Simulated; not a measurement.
# Lu2Se3: one candidate of a structure search, part 2 of 3

Aim: relax a trial structure of Lu2Se3 and see where it ends.

DFT PBE, scalar-relativistic, plane waves, PAW.

## (5) Full relaxation

The end of the coarse run is made exact in the group found at a tolerance of 0.06 Å and reduced to its primitive cell.

Input file input.yaml:

```yaml
crystal:
  lattice:
    - [6.9379239029, 0.0, 0.0]
    - [-3.4689619515, 6.0084183495, 0.0]
    - [0.0, 0.0, 3.638381746]
  atoms:
    - { symbol: Lu, position: [0.3333333333, 0.6666666667, 0.5] }
    - { symbol: Lu, position: [0.6666666667, 0.3333333333, 0.5] }
    - { symbol: Se, position: [0.3852968574, 0.3852968574, 0.0] }
    - { symbol: Se, position: [0.6147031426, 0.0, 0.0] }
    - { symbol: Se, position: [0.0, 0.6147031426, 0.0] }
basis:
  ecutwfc: 420
kpoints:
  mp_grid: { grid: [6, 6, 8] }
hamiltonian:
  xc: pbe
scf:
  occupations: { method: gaussian, width: 0.02 }
output:
  forces: true
  stress: true
  eigenvalues: true
  write_density: true
  write_potential: true
  elf: true
  volumetric_format: npy
relax:
  adjacent_minimum: "off"
  f_tol: 0.01
  max_steps: 80
  cell: { stress_tol: 0.05 }
```

On the command line:

```sh
$ dft run input.yaml --threads 1 --pin off --max-ram 2560MiB --backend cpu --events-out ev --progress --plain --runs-dir out
```

Output:

```text
Warning: RAYON_NUM_THREADS=1 ignored (pool sized by the plan → 1); use --threads N
[... 9 set-up lines as earlier in the session ...]
Crystal: 5 atoms, lattice volume = 151.669 Å³
Basis set: ecut = 420 eV, 2959 PW (Γ), exchange–correlation on 96×96×50 points (8 copies of the dense FFT grid, shifted against one another)
Bands: 59, of which v1, the nominal top of the filled ones, is band 49 counted from 1 (48 counted from 0)
Symmetry: 12 space group operations
Space group: P-62m (ITA 189), of the structure as read, at distance tolerance 5.3e-5 Å
k-points: 35 of 288 (time reversal used)
[... 8 set-up lines as earlier in the session ...]
SCF iter   1: F=—  HF=-45880.305321 eV  |F-HF|=—  |Δ(HF+E_count)|=         —  Δρ=2.58e-3  dr2=8.06e-3  ethr=1.77e-3  ⟨swp⟩=6.4  Hψ=8183  notcnv=0  defer=5
preconditioner: auto → Resta (q_TF=auto, 2.537 Å⁻¹)  ε∞=4.5  [insulator: Δε(μ)=1.209 eV  Ē_g=12.909 eV  σ=0.020 eV  W_gap=1.00  n_scr=44 (ndim 8)  ℏωp=24.1 eV  f_vac=0.236  D(μ)=0.00/eV (n_scr^D=0)  ε∞_Penn≈4.5]
SCF iter   2: F=—  HF=-45880.299427 eV  |F-HF|=—  |Δ(HF+E_count)|=   5.89e-3  Δρ=1.66e-3  dr2=3.61e-3  ethr=8.23e-6  ⟨swp⟩=3.1  Hψ=5789  notcnv=0  defer=110
SCF iter   3: F=—  HF=-45880.298857 eV  |F-HF|=—  |Δ(HF+E_count)|=   5.70e-4  Δρ=1.11e-3  dr2=1.81e-3  ethr=3.69e-6  ⟨swp⟩=2.2  Hψ=3905  notcnv=0  defer=110
SCF iter   4: F=—  HF=-45880.298973 eV  |F-HF|=—  |Δ(HF+E_count)|=   1.16e-4  Δρ=3.59e-4  dr2=1.20e-4  ethr=1.85e-6  ⟨swp⟩=2.0  Hψ=3840  notcnv=0  defer=110
SCF iter   5: F=—  HF=-45880.298940 eV  |F-HF|=—  |Δ(HF+E_count)|=   3.34e-5  Δρ=2.66e-4  dr2=3.92e-5  ethr=1.22e-7  ⟨swp⟩=2.0  Hψ=3665  notcnv=0  defer=110
SCF iter   6: F=—  HF=-45880.298907 eV  |F-HF|=—  |Δ(HF+E_count)|=   3.31e-5  Δρ=5.56e-5  dr2=4.50e-6  ethr=4.00e-8  ⟨swp⟩=2.1  Hψ=3673  notcnv=0  defer=110
SCF iter   7: F=—  HF=-45880.298907 eV  |F-HF|=—  |Δ(HF+E_count)|=   5.55e-8  Δρ=4.70e-5  dr2=1.14e-6  ethr=4.60e-9  ⟨swp⟩=3.5  Hψ=4896  notcnv=0  defer=110
SCF iter   8: F=—  HF=-45880.298907 eV  |F-HF|=—  |Δ(HF+E_count)|=   9.24e-7  Δρ=1.61e-5  dr2=1.87e-7  ethr=1.16e-9  ⟨swp⟩=2.0  Hψ=3650  notcnv=0  defer=110
SCF iter   9: F=-45880.298908 eV  HF=-45880.298908 eV  |F-HF|=1.51e-9  |Δ(HF+E_count)|=   1.40e-7  Δρ=4.67e-6  dr2=1.56e-8  ethr=1.02e-10  ⟨swp⟩=18.0  Hψ=22475  notcnv=0
SCF 1 converged in 9 iterations: F = -45880.298908 eV  dr2 = 1.56e-8
  Residual-converged pass: ⟨swp⟩=1.0  Hψ=2206  notcnv=0  max |occ|·‖R‖ = 7.0e-9 eV (tolerance 1.0e-8 eV)  dr2=1.56e-8  dr2_onsite=2.19e-8  max |Δocc| = 0.0e0
relax step   1: F+E_penalty+E_count = -45880.29890763 eV  Δ(F+E_penalty+E_count) = +0.000e0 eV  max|allowed force component| = 2.819e-2 eV/Å  Δτ_max = 0.0000 Å  P = +0.168 GPa  Ω = 151.669 Å³  (9 SCF iters, dr2 threshold 1.00e-7 eV, accepted)
Crystal: 5 atoms, lattice volume = 152.510 Å³
Basis set: ecut = 420 eV, 2995 PW (Γ), exchange–correlation on 96×96×50 points (8 copies of the dense FFT grid, shifted against one another)
Initial density: handed on by an earlier stage of this run
Initial wavefunctions: those handed on with the density
iter 1 solved again at ethr=4.03e-6 eV; its pass at ethr=3.10e-3 eV (dr2=3.95e-3 eV) is discarded
SCF iter   1: F=—  HF=-45880.293839 eV  |F-HF|=—  |Δ(HF+E_count)|=         —  Δρ=1.85e-3  dr2=3.84e-3  ethr=4.03e-6  ⟨swp⟩=3.7  Hψ=13974  notcnv=0
preconditioner: auto → Resta (q_TF=auto, 2.534 Å⁻¹)  ε∞=4.5  [insulator: Δε(μ)=1.219 eV  Ē_g=12.885 eV  σ=0.020 eV  W_gap=1.00  n_scr=44 (ndim 8)  ℏωp=24.1 eV  f_vac=0.241  D(μ)=0.00/eV (n_scr^D=0)  ε∞_Penn≈4.5]
SCF iter   2: F=—  HF=-45880.292707 eV  |F-HF|=—  |Δ(HF+E_count)|=   1.13e-3  Δρ=8.52e-4  dr2=7.65e-4  ethr=3.92e-6  ⟨swp⟩=2.9  Hψ=3849  notcnv=0
SCF iter   3: F=—  HF=-45880.292633 eV  |F-HF|=—  |Δ(HF+E_count)|=   7.39e-5  Δρ=2.06e-4  dr2=6.72e-5  ethr=7.81e-7  ⟨swp⟩=2.9  Hψ=4934  notcnv=0
SCF iter   4: F=—  HF=-45880.292556 eV  |F-HF|=—  |Δ(HF+E_count)|=   7.72e-5  Δρ=1.35e-4  dr2=2.62e-5  ethr=6.85e-8  ⟨swp⟩=3.0  Hψ=5100  notcnv=0
SCF iter   5: F=—  HF=-45880.292582 eV  |F-HF|=—  |Δ(HF+E_count)|=   2.57e-5  Δρ=3.64e-5  dr2=3.60e-6  ethr=2.67e-8  ⟨swp⟩=3.1  Hψ=4313  notcnv=0
SCF iter   6: F=—  HF=-45880.292584 eV  |F-HF|=—  |Δ(HF+E_count)|=   2.11e-6  Δρ=1.54e-5  dr2=7.07e-7  ethr=3.68e-9  ⟨swp⟩=2.9  Hψ=4498  notcnv=0
SCF iter   7: F=-45880.292585 eV  HF=-45880.292585 eV  |F-HF|=1.48e-7  |Δ(HF+E_count)|=   1.39e-6  Δρ=5.35e-6  dr2=8.20e-8  ethr=4.25e-10  ⟨swp⟩=17.1  Hψ=25257  notcnv=0
SCF 2 converged in 7 iterations: F = -45880.292585 eV  dr2 = 8.20e-8
  Residual-converged pass: ⟨swp⟩=1.1  Hψ=2251  notcnv=0  max |occ|·‖R‖ = 7.0e-9 eV (tolerance 1.0e-8 eV)  dr2=8.20e-8  dr2_onsite=5.43e-8  max |Δocc| = 0.0e0
relax step   2: F+E_penalty+E_count = -45880.29258526 eV  Δ(F+E_penalty+E_count) = +6.322e-3 eV  max|allowed force component| = 5.388e-2 eV/Å  Δτ_max = 0.0165 Å  P = -0.050 GPa  Ω = 152.510 Å³  energy of the carried Pulay correction = -1.374e-4 eV  (7 SCF iters, dr2 threshold 4.16e-7 eV, rejected (line search))
Crystal: 5 atoms, lattice volume = 152.289 Å³
iter 1 solved again at ethr=2.89e-6 eV; its pass at ethr=3.10e-3 eV (dr2=2.83e-3 eV) is discarded
SCF iter   1: F=—  HF=-45880.301426 eV  |F-HF|=—  |Δ(HF+E_count)|=         —  Δρ=1.31e-3  dr2=1.91e-3  ethr=2.89e-6  ⟨swp⟩=3.1  Hψ=11772  notcnv=0
preconditioner: auto → Resta (q_TF=auto, 2.535 Å⁻¹)  ε∞=4.5  [insulator: Δε(μ)=1.235 eV  Ē_g=12.893 eV  σ=0.020 eV  W_gap=1.00  n_scr=44 (ndim 8)  ℏωp=24.1 eV  f_vac=0.238  D(μ)=0.00/eV (n_scr^D=0)  ε∞_Penn≈4.5]
SCF iter   2: F=—  HF=-45880.300842 eV  |F-HF|=—  |Δ(HF+E_count)|=   5.84e-4  Δρ=5.98e-4  dr2=3.84e-4  ethr=1.95e-6  ⟨swp⟩=2.7  Hψ=3621  notcnv=0
SCF iter   3: F=—  HF=-45880.300787 eV  |F-HF|=—  |Δ(HF+E_count)|=   5.46e-5  Δρ=1.33e-4  dr2=2.36e-5  ethr=3.92e-7  ⟨swp⟩=2.3  Hψ=4330  notcnv=0
SCF iter   4: F=—  HF=-45880.300734 eV  |F-HF|=—  |Δ(HF+E_count)|=   5.30e-5  Δρ=8.50e-5  dr2=9.71e-6  ethr=2.41e-8  ⟨swp⟩=3.0  Hψ=4895  notcnv=0
SCF iter   5: F=—  HF=-45880.300739 eV  |F-HF|=—  |Δ(HF+E_count)|=   4.95e-6  Δρ=2.55e-5  dr2=1.24e-6  ethr=9.91e-9  ⟨swp⟩=2.0  Hψ=3242  notcnv=0
SCF iter   6: F=—  HF=-45880.300744 eV  |F-HF|=—  |Δ(HF+E_count)|=   4.45e-6  Δρ=5.73e-6  dr2=8.61e-8  ethr=1.26e-9  ⟨swp⟩=2.2  Hψ=3964  notcnv=0
SCF iter   7: F=—  HF=-45880.300744 eV  |F-HF|=—  |Δ(HF+E_count)|=   1.03e-7  Δρ=2.87e-6  dr2=1.79e-8  ethr=8.79e-11  ⟨swp⟩=2.9  Hψ=4645  notcnv=0
SCF iter   8: F=—  HF=-45880.300744 eV  |F-HF|=—  |Δ(HF+E_count)|=   2.34e-8  Δρ=1.03e-6  dr2=2.38e-9  ethr=1.82e-11  ⟨swp⟩=2.6  Hψ=3817  notcnv=0
SCF iter   9: F=—  HF=-45880.300744 eV  |F-HF|=—  |Δ(HF+E_count)|=   5.61e-9  Δρ=3.91e-7  dr2=4.07e-10  ethr=2.43e-12  ⟨swp⟩=2.9  Hψ=4282  notcnv=0
SCF iter  10: F=-45880.300744 eV  HF=-45880.300744 eV  |F-HF|=2.91e-11  |Δ(HF+E_count)|=  9.90e-10  Δρ=9.39e-8  dr2=1.93e-11  ethr=1.00e-12  ⟨swp⟩=7.8  Hψ=15946  notcnv=0
SCF 3 converged in 10 iterations: F = -45880.300744 eV  dr2 = 1.93e-11
relax step   3: F+E_penalty+E_count = -45880.30074396 eV  Δ(F+E_penalty+E_count) = -1.836e-3 eV  max|allowed force component| = 6.561e-3 eV/Å  Δτ_max = 0.0047 Å  P = -0.025 GPa  Ω = 152.289 Å³  energy of the carried Pulay correction = -1.013e-4 eV  (10 SCF iters, accepted)
Crystal: 5 atoms, lattice volume = 152.257 Å³
iter 1 solved again at ethr=1.00e-8 eV; its pass at ethr=3.10e-3 eV (dr2=9.81e-6 eV) is discarded
SCF iter   1: F=—  HF=-45880.300811 eV  |F-HF|=—  |Δ(HF+E_count)|=         —  Δρ=9.60e-5  dr2=9.40e-6  ethr=1.00e-8  ⟨swp⟩=3.2  Hψ=9474  notcnv=0
preconditioner: auto → Resta (q_TF=auto, 2.535 Å⁻¹)  ε∞=4.5  [insulator: Δε(μ)=1.232 eV  Ē_g=12.893 eV  σ=0.020 eV  W_gap=1.00  n_scr=44 (ndim 8)  ℏωp=24.1 eV  f_vac=0.238  D(μ)=0.00/eV (n_scr^D=0)  ε∞_Penn≈4.5]
SCF iter   2: F=—  HF=-45880.300769 eV  |F-HF|=—  |Δ(HF+E_count)|=   4.15e-5  Δρ=4.54e-5  dr2=1.98e-6  ethr=9.59e-9  ⟨swp⟩=2.0  Hψ=2446  notcnv=0
SCF iter   3: F=—  HF=-45880.300771 eV  |F-HF|=—  |Δ(HF+E_count)|=   1.96e-6  Δρ=6.95e-6  dr2=9.69e-8  ethr=2.02e-9  ⟨swp⟩=2.1  Hψ=3727  notcnv=0
SCF iter   4: F=—  HF=-45880.300771 eV  |F-HF|=—  |Δ(HF+E_count)|=   1.45e-8  Δρ=5.75e-6  dr2=4.20e-8  ethr=9.89e-11  ⟨swp⟩=3.0  Hψ=5249  notcnv=0
SCF iter   5: F=-45880.300771 eV  HF=-45880.300771 eV  |F-HF|=7.33e-9  |Δ(HF+E_count)|=   2.00e-8  Δρ=2.00e-6  dr2=6.39e-9  ethr=7.27e-12  ⟨swp⟩=10.0  Hψ=19679  notcnv=0
SCF 4 converged in 5 iterations: F = -45880.300771 eV  dr2 = 6.39e-9
relax step   4: F+E_penalty+E_count = -45880.30077142 eV  Δ(F+E_penalty+E_count) = -2.745e-5 eV  max|allowed force component| = 4.079e-3 eV/Å  Δτ_max = 0.0010 Å  P = +0.005 GPa  Ω = 152.257 Å³  energy of the carried Pulay correction = -9.612e-5 eV  (5 SCF iters, dr2 threshold 7.12e-9 eV, accepted)
Initial wavefunctions: pseudopotential atomic-orbital guess (no wavefunctions were taken with the density)
iter 1 solved again at ethr=1.67e-7 eV; its pass at ethr=3.10e-3 eV (dr2=1.63e-4 eV) is discarded
SCF iter   1: F=—  HF=-45880.295543 eV  |F-HF|=—  |Δ(HF+E_count)|=         —  Δρ=2.70e-4  dr2=2.59e-6  ethr=1.67e-7  ⟨swp⟩=5.3  Hψ=16816  notcnv=0
preconditioner: auto → Resta (q_TF=auto, 2.535 Å⁻¹)  ε∞=4.5  [insulator: Δε(μ)=1.233 eV  Ē_g=12.893 eV  σ=0.020 eV  W_gap=1.00  n_scr=44 (ndim 8)  ℏωp=24.1 eV  f_vac=0.238  D(μ)=0.00/eV (n_scr^D=0)  ε∞_Penn≈4.5]
SCF iter   2: F=—  HF=-45880.299212 eV  |F-HF|=—  |Δ(HF+E_count)|=   3.67e-3  Δρ=1.36e-4  dr2=6.15e-7  ethr=2.65e-9  ⟨swp⟩=3.1  Hψ=4718  notcnv=0
SCF iter   3: F=—  HF=-45880.300847 eV  |F-HF|=—  |Δ(HF+E_count)|=   1.64e-3  Δρ=1.32e-5  dr2=3.56e-8  ethr=6.28e-10  ⟨swp⟩=3.0  Hψ=3432  notcnv=0
SCF iter   4: F=—  HF=-45880.300863 eV  |F-HF|=—  |Δ(HF+E_count)|=   1.56e-5  Δρ=4.45e-6  dr2=1.17e-8  ethr=3.63e-11  ⟨swp⟩=3.0  Hψ=4940  notcnv=0
SCF iter   5: F=—  HF=-45880.300864 eV  |F-HF|=—  |Δ(HF+E_count)|=   1.11e-6  Δρ=1.97e-6  dr2=3.73e-9  ethr=1.19e-11  ⟨swp⟩=2.3  Hψ=3863  notcnv=0
SCF iter   6: F=—  HF=-45880.300864 eV  |F-HF|=—  |Δ(HF+E_count)|=   2.72e-7  Δρ=6.63e-7  dr2=6.14e-10  ethr=3.81e-12  ⟨swp⟩=3.3  Hψ=4045  notcnv=0
SCF iter   7: F=—  HF=-45880.300864 eV  |F-HF|=—  |Δ(HF+E_count)|=   2.17e-8  Δρ=2.26e-7  dr2=9.87e-11  ethr=1.00e-12  ⟨swp⟩=3.0  Hψ=4112  notcnv=0
SCF iter   8: F=-45880.300864 eV  HF=-45880.300864 eV  |F-HF|=4.37e-11  |Δ(HF+E_count)|=   1.32e-9  Δρ=7.66e-8  dr2=1.43e-11  ethr=1.00e-12  ⟨swp⟩=8.3  Hψ=14142  notcnv=0
SCF 5 converged in 8 iterations: F = -45880.300864 eV  dr2 = 1.43e-11
relax step   5: F+E_penalty+E_count = -45880.30086421 eV  Δ(F+E_penalty+E_count) = -9.279e-5 eV  max|allowed force component| = 4.079e-3 eV/Å  Δτ_max = 0.0000 Å  P = +0.005 GPa  Ω = 152.257 Å³  stress off target by 8.44e-3 GPa  SCF on the basis re-selected at this cell (its energy is not comparable with the rows above)  (8 SCF iters)
basis re-selected at this cell: Δ(F+E_penalty+E_count) = -9.279e-5 eV, ΔP = +0.000 GPa vs the last step (what re-selecting the basis moved, of the pressure what is left beyond the Pulay correction that the steps carried, after the strain that the cell walked since its last selection, with what the two solves' SCF thresholds leave and, on support functions, any second-order correction that the steps lacked; it is no measure of the basis error at this ecutwfc). This SCF's stress stands 8.44e-3 GPa from its target on what of the cell is left free (relax.cell.stress_tol is 5.00e-2 GPa) and its largest allowed force component is 4.08e-3 eV/Å (relax.f_tol is 1.00e-2 eV/Å): within both
SCF converged after 8 iterations
Free energy (F): -45880.300864 eV
Harris-Foulkes:  -45880.300864 eV  (|F-HF|=4.37e-11)
Internal energy: -45880.300864 eV  (E = F + TS)
E sigma→0 (E₀):  -45880.300864 eV
Fermi energy:    8.265375 eV
--- Per-component energies (eV) ---
  E_band       = -1406.923004
  E_kinetic    = 1194.065447
  E_local      = -25314.528700  (includes V_loc(G=0)·N_el)
  E_nonlocal   = -637.183553
  E_hartree    = 11398.582914
  E_xc         = -751.650965
  E_vxc        = -814.545403  (∫ρ·V_xc dr)
  E_paw        = -20479.496203  (= ΣΔE_a)
  E_vpaw       = 1368.105057  (= ΣTr[D̂ρ^β])
  E_aug_tail   = -0.001705  (compensation charges beyond the density's cutoff)
  E_ewald      = -11290.088100
  E_smearing   = -0.000000  (= −TS)
  E_closure    = 0.000000  (closes the sum)
  Σ components = -45880.300864   (vs F -45880.300864, Δ=0.00e0)
--- Forces (eV/Å), atoms counted from 1 ---
  atom   1  Lu     0.00000000    -0.00000000     0.00000000
  atom   2  Lu     0.00000000    -0.00000000     0.00000000
  atom   3  Se     0.00203934     0.00353224     0.00000000
  atom   4  Se    -0.00407868    -0.00000000     0.00000000
  atom   5  Se     0.00203934    -0.00353224     0.00000000
  max |Σ_I F_I| component: 1.30e-17 eV/Å
--- Stress (GPa, compression-positive) ---
        0.008437      -0.000000       0.000000
       -0.000000       0.008437       0.000000
        0.000000       0.000000      -0.001721
  P = ⅓ Tr σ = 0.0051 GPa (0.051 kbar)
--- Band table (eV; the first three rows and the last of 35) ---
  k-point 0: bands = ["-48.0978", "-48.0960", "-38.5773", "-38.5770", "-38.5770", "-38.5693", "-38.5689", "-38.5689", "-38.5388", "-38.5388", "-38.5386", "-38.5372", "-38.5372", "-38.5372", "-38.5286", "-38.5286", "-38.5283", "-18.8560", "-18.8560", "-18.8025", "-18.8025", "-18.6566", "-18.6437", "-4.8470", "-3.8895", "-3.8895", "2.9143", "3.1361", "3.1361", "3.1378", "3.1567", "3.1666", "3.1666", "3.1702", "3.1826", "3.1826", "3.1849", "3.1916", "3.1916", "3.2151", "3.2217", "5.3211", "5.3211", "6.2208", "6.7913", "6.7913", "6.7927", "6.7927", "7.5742", "8.9377", "10.9746", "11.2607", "11.2607", "11.3001", "11.5002", "11.5002", "12.6244", "12.6244", "14.6172"]
  k-point 1: bands = ["-48.0970", "-48.0953", "-38.5773", "-38.5770", "-38.5770", "-38.5692", "-38.5688", "-38.5688", "-38.5388", "-38.5388", "-38.5386", "-38.5372", "-38.5372", "-38.5372", "-38.5285", "-38.5285", "-38.5282", "-18.8512", "-18.8512", "-18.7991", "-18.7991", "-18.6860", "-18.6707", "-4.7236", "-3.8630", "-3.8630", "3.0725", "3.1392", "3.1433", "3.1433", "3.1510", "3.1687", "3.1687", "3.1704", "3.1806", "3.1836", "3.1836", "3.1901", "3.1901", "3.2048", "3.3140", "5.2622", "5.2622", "6.3531", "6.3723", "6.3723", "6.4373", "6.8268", "6.8268", "9.7454", "11.1573", "11.1573", "11.4679", "11.5000", "11.9843", "11.9843", "12.6064", "12.6064", "13.7476"]
  k-point 2: bands = ["-48.0952", "-48.0935", "-38.5772", "-38.5772", "-38.5771", "-38.5688", "-38.5684", "-38.5684", "-38.5388", "-38.5388", "-38.5386", "-38.5373", "-38.5373", "-38.5373", "-38.5284", "-38.5284", "-38.5281", "-18.8397", "-18.8397", "-18.7908", "-18.7908", "-18.7559", "-18.7352", "-4.4035", "-3.7973", "-3.7973", "3.1210", "3.1460", "3.1547", "3.1570", "3.1570", "3.1707", "3.1769", "3.1772", "3.1772", "3.1814", "3.1814", "3.1937", "3.1978", "3.1978", "3.8888", "4.8673", "5.0541", "5.0541", "5.6107", "5.6107", "6.7791", "6.9852", "6.9852", "10.8544", "11.2225", "11.2225", "11.7054", "11.7054", "11.7978", "12.5136", "12.9566", "12.9566", "13.4116"]
  k-point 34: bands = ["-48.0918", "-48.0918", "-38.5774", "-38.5772", "-38.5772", "-38.5682", "-38.5682", "-38.5680", "-38.5388", "-38.5388", "-38.5388", "-38.5375", "-38.5374", "-38.5374", "-38.5282", "-38.5281", "-38.5281", "-18.8388", "-18.8388", "-18.8275", "-18.8013", "-18.8013", "-18.7749", "-3.7777", "-3.7777", "-3.7349", "3.1096", "3.1096", "3.1605", "3.1607", "3.1607", "3.1691", "3.1691", "3.1761", "3.1798", "3.1798", "3.2067", "3.2100", "3.2100", "3.2131", "3.9505", "3.9505", "4.5993", "5.0845", "5.0845", "5.5771", "6.1647", "7.3110", "7.3110", "10.0486", "10.4116", "10.4116", "11.9807", "12.7762", "13.0831", "13.0831", "13.3765", "13.3765", "13.9730"]
--- Relaxed structure (4 steps of the walk, 3 accepted, 1 SCFs on fresh bases) ---
  F+E_penalty+E_count = -45880.30086421 eV   max|allowed force component| = 4.079e-3 eV/Å   (the final SCF, on the basis selected at the relaxed cell)
  cell:  # Å, volume = 152.2571 Å³
    - [6.962048724400808, 2.896801108631943e-11, 0.0]
    - [-3.481024362225491, 6.029311057701662, 0.0]
    - [0.0, 0.0, 3.6272100443338497]
  atoms:
    - { symbol: Lu, position: [0.3333333333333334, 0.6666666666666667, 0.5] }
    - { symbol: Lu, position: [0.6666666666666669, 0.3333333333333333, 0.5] }
    - { symbol: Se, position: [0.38476727985017767, 0.3847672798501776, 0.0] }
    - { symbol: Se, position: [0.6152327201498223, -2.8363313153897973e-20, 0.0] }
    - { symbol: Se, position: [1.1102230246251565e-16, 0.6152327201498223, 0.0] }
```

Run time: 2.8 min. Hardware: 1 thread of Intel Xeon Platinum 8375C at 2.90GHz (Ice Lake), shared host; peak memory 0.6 GiB.

Step by step:

| step | E - E(step 1) (eV/cell) | largest force component (eV/Å) | pressure (GPa) | volume (Å³) |
| --- | --- | --- | --- | --- |
| 1 | 0.0000 | 0.0282 | 0.17 | 151.67 |
| 2 | 0.0063 | 0.0539 | -0.05 | 152.51 |
| 3 | -0.0018 | 0.0066 | -0.03 | 152.29 |
| 4 | -0.0019 | 0.0041 | 0.00 | 152.26 |
| 5 | -0.0020 | 0.0041 | 0.01 | 152.26 |

Step 1 is the start. Step 5 repeats the geometry before it on a plane-wave basis chosen anew for that cell, so its energy need not be comparable with the rows above. Step 2 was tried and not accepted.

|  | before | after | change |
| --- | --- | --- | --- |
| a (Å) | 6.938 | 6.962 | +0.3 % |
| b (Å) | 6.938 | 6.962 | +0.3 % |
| c (Å) | 3.638 | 3.627 | -0.3 % |
| volume (Å³/atom) | 30.33 | 30.45 | +0.4 % |
| shortest distance (Å) | 2.820 | 2.823 | +0.1 % |
| space group (0.01 Å) | P-62m | P-62m | same |

Forces and stress were held to the start's 12 operations: a distortion of lower symmetry was not tested.

Density in a lattice plane of the grid's cell (edges 6.96 and 6.96 Å, at 0.000 of the third edge), which holds Se.

Values in e/Å³, 12 rows by 12 columns:
```
 0.02  0.03  0.04  0.04  0.07  0.32  1.63  5.67  1.05  0.19  0.03  0.01
 0.09  0.19  0.16  0.09  0.11  0.29  0.55  0.46  0.17  0.04  0.01  0.03
 0.67  0.98  0.45  0.16  0.11  0.16  0.16  0.10  0.04  0.02  0.04  0.19
16.12  5.58  0.55  0.16  0.09  0.11  0.11  0.07  0.04  0.04  0.17  1.05
28.46  1.79  0.30  0.11  0.16  0.30  0.32  0.18  0.07  0.10  0.46  5.67
 1.14  0.33  0.11  0.17  0.57  1.77  1.02  0.32  0.11  0.16  0.55  1.63
 0.18  0.08  0.09  0.47  7.08 25.24  1.77  0.30  0.11  0.16  0.29  0.32
 0.04  0.03  0.17  0.98 14.30  7.08  0.57  0.16  0.09  0.11  0.11  0.07
 0.02  0.04  0.19  0.64  0.98  0.47  0.17  0.11  0.16  0.16  0.09  0.04
 0.01  0.03  0.10  0.19  0.17  0.09  0.11  0.30  0.55  0.45  0.16  0.04
 0.02  0.01  0.03  0.04  0.03  0.08  0.33  1.79  5.58  0.98  0.19  0.03
-0.01  0.02  0.01  0.02  0.04  0.18  1.14 28.46 16.12  0.67  0.09  0.02
```
Columns run along the first of these edges and rows up along the second, over one cell in 12 and 12 even steps from the bottom left corner. Atoms in the plane (fractional): Se at (0.38, 0.38), Se at (0.62, 1.00), Se at (0.00, 0.62).

ELF in the same plane.

Ten even steps from '0' (0.00) to '9' (0.86):
```
000000001578853589996200
245432002689888999851000
788874212589999887410015
999986312478887642000279
999987422344432100002799
878987421112111000016899
236887311123333210148996
138985213577776420268972
578862247888887521378874
888622478988888621478988
875214788646888522478888
631137985115897412367777
100269984258985211233333
001589987789852111211100
002799999987422344432100
003799999852125788876310
002688876311478999988620
001345431014788878999730
000000000147886348999720
000000001378862149998510
```
Columns run along the first of these edges and rows up along the second, over one cell in 24 and 20 even steps from the bottom left corner. Atoms in the plane (fractional): Se at (0.38, 0.38), Se at (0.62, 1.00), Se at (0.00, 0.62).

Both are smooth fields of the valence electrons: close to the nuclei they are not physical.

The highest ELF values outside the cores: 0.86 beside Se, off the lines to its neighbours, 0.9 Å from Se; 0.80 in the shell around Se, 0.9 Å from Se.

(Part 2 of 3 ends here.)
